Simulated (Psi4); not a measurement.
# Li2H2O2 ((LiOH)2 ring): HF/jun-cc-pVDZ

Aim: the energy difference between two shapes of Li2H2O2 ((LiOH)2 ring) at HF/jun-cc-pVDZ, from 2 runs. The job is set up through a Python script.

Program for the calculation: Psi4 1.11.

6 further runs of the same task are left out: 2 that didn't finish, 4 set aside as unsound or not needed.

### 1 Starting point

Li2H2O2: 6 atoms, total charge 0, spin state singlet. Geometry: a GFN2-xTB relaxation, a rough one for these elements and not checked as a minimum.

Bond lengths: Li1–O2 1.747 Å, O2–Li3 1.747 Å, Li1–O4 1.748 Å, Li3–O4 1.748 Å, O2–H5 0.955 Å, O4–H6 0.955 Å. Angles: Li1–O2–Li3 79.6°, O2–Li1–O4 100.4°, O2–Li3–O4 100.4°, Li1–O4–Li3 79.6°, Li1–O2–H5 140.2°, Li3–O2–H5 140.2°, Li1–O4–H6 140.3°, Li3–O4–H6 140.2°.

### 2 The response to a field at HF/jun-cc-pVDZ

Input file run.py:

```python
import psi4

psi4.set_memory('1600 MB')
psi4.set_num_threads(1)
psi4.core.set_output_file('psi4.out', False)

m = psi4.geometry("""
0 1
Li     1.52587826    -0.36842101     1.41597179
O     -0.67423538     2.08971584     1.27074633
Li    -1.52189093     0.37218156    -1.41784261
O      0.67536922    -2.08924341    -1.27114317
H     -1.15069203     3.57902790     2.17174885
H      1.14555198    -3.58326088    -2.16948118
units au
symmetry c1
""")

options = {'scf_type': 'pk'}
psi4.set_options(options)

e = psi4.properties("scf/jun-cc-pVDZ", properties=['dipole_polarizabilities'])
print(f'scf/jun-cc-pVDZ energy: {e:.10f} Eh')
```

Launch:

```
$ python run.py
```

psi4.out:

```text
[...]
  Running in c1 symmetry.
[...]
  Nuclear repulsion =   57.604543558273463
[...]
  Multiplicity = 1
[...]
  Nalpha       = 12
  Nbeta        = 12
[...]
    Number of basis functions: 82
[...]
   @RHF iter   1:  -165.59208996176861   -1.30721e+00   1.16384e-02 ADIIS/DIIS
[...]
   @RHF iter   7:  -165.96289256841931   -1.19543e-07   9.90004e-07 DIIS
[...]
    Orbital Energies [Eh]
    ---------------------
    Doubly Occupied:
       1A    -20.466225     2A    -20.466172     3A     -2.364906
       4A     -2.361910     5A     -1.212176     6A     -1.207401
       7A     -0.600405     8A     -0.558479     9A     -0.433621
      10A     -0.423911    11A     -0.421624    12A     -0.398331
[...]
  @RHF Final Energy:  -165.96289256841931
   => Energetics <=
    Nuclear Repulsion Energy =             57.6045435582734626
    One-Electron Energy =                -345.3045615511026085
    Two-Electron Energy =                 121.7371254244098395
    Total Energy =                       -165.9628925684193064
[...]
 Multipole Moments:
 ------------------------------------------------------------------------------------
     Multipole            Electronic (a.u.)      Nuclear  (a.u.)        Total (a.u.)
 ------------------------------------------------------------------------------------
 L = 1.  Multiply by 2.5417464519 to convert [e a0] to [Debye]
 Dipole X            :          0.0043245           -0.0045566           -0.0002321
 Dipole Y            :          0.0050438           -0.0039975            0.0010463
 Dipole Z            :         -0.0019303            0.0020676            0.0001373
 Magnitude           :                                                    0.0010805
[...]
```

Standard output:

```text
scf/jun-cc-pVDZ energy: -165.9628925684 Eh
```

Wall time 8.7 s (1 thread of AMD EPYC 7R43 (Zen 3), shared host); peak memory 0.31 GiB.

### 3 The distorted shape at the same level

Input file h2li2o2.py:

```python
import psi4

psi4.set_memory(1600000000)
psi4.set_num_threads(1)
psi4.core.set_output_file('output.dat', False)

m = psi4.geometry("""
0 1
Li     0.752748    -0.183993     0.651010
O     -0.489684     1.065287     0.528795
Li    -0.815830    -0.013026    -0.675796
O      0.122348    -1.144283    -0.710181
H     -0.563308     1.862470     1.144695
H      0.745797    -1.831615    -1.225993
symmetry c1
""")

psi4.set_options({
    'reference': 'rhf',
    'scf_type': 'pk',
})

E = psi4.properties("hf/jun-cc-pVDZ", properties=['dipole_polarizabilities'])
print(f'hf/jun-cc-pVDZ energy: {E:.10f} Eh')
```

Launch:

```
$ python h2li2o2.py
```

output.dat:

```text
[...]
  Running in c1 symmetry.
[...]
  Nuclear repulsion =   59.136440221897978
[...]
  Multiplicity = 1
[...]
  Nalpha       = 12
  Nbeta        = 12
[...]
    Number of basis functions: 82
[...]
   @RHF iter   1:  -165.50986082505602   -1.28393e+00   1.20727e-02 DIIS/ADIIS
[...]
   @RHF iter   8:  -165.91661720716087   -1.38866e-07   5.73042e-07 DIIS
[...]
    Orbital Energies [Eh]
    ---------------------
    Doubly Occupied:
       1A    -20.480204     2A    -20.471283     3A     -2.381884
       4A     -2.339045     5A     -1.203919     6A     -1.198861
       7A     -0.583199     8A     -0.554586     9A     -0.443825
      10A     -0.436429    11A     -0.426808    12A     -0.404003
[...]
  @RHF Final Energy:  -165.91661720716087
   => Energetics <=
    Nuclear Repulsion Energy =             59.1364402218979777
    One-Electron Energy =                -348.2580011263281676
    Two-Electron Energy =                 123.2049436972693002
    Total Energy =                       -165.9166172071608685
[...]
 Multipole Moments:
 ------------------------------------------------------------------------------------
     Multipole            Electronic (a.u.)      Nuclear  (a.u.)        Total (a.u.)
 ------------------------------------------------------------------------------------
 L = 1.  Multiply by 2.5417464519 to convert [e a0] to [Debye]
 Dipole X            :          0.5781130            0.2253477            0.8034607
 Dipole Y            :         -0.3166280            0.2157533           -0.1008748
 Dipole Z            :          0.3634541           -0.0556196            0.3078345
 Magnitude           :                                                    0.8663064
[...]
```

On the terminal:

```text
hf/jun-cc-pVDZ energy: -165.9166172072 Eh
```

It took 9.3 s on 1 thread of AMD EPYC 7R43 (Zen 3), shared host; peak memory 0.3 GiB.

### 4 What came out

Level: HF/jun-cc-pVDZ.

| quantity | value |
| --- | --- |
| first shape: total energy | -165.96289 Eh |
| first shape: dipole moment | 0.00 D |
| first shape: HOMO energy | -10.84 eV |
| first shape: LUMO energy | 0.24 eV |
| first shape: HOMO–LUMO gap | 11.08 eV |
| first shape: mean static polarisability | 21.5 bohr³ |
| distorted shape: total energy | -165.91662 Eh |
| distorted shape: dipole moment | 2.20 D |
| distorted shape: HOMO energy | -10.99 eV |
| distorted shape: LUMO energy | 0.15 eV |
| distorted shape: HOMO–LUMO gap | 11.14 eV |
| distorted shape: mean static polarisability | 22.0 bohr³ |
| energy change with the atoms displaced | 1.259 eV |

**Reading.** With the atoms displaced the energy rises by 1.26 eV (121 kJ/mol). The first shape isn't relaxed at this level, so the change isn't measured from a minimum.
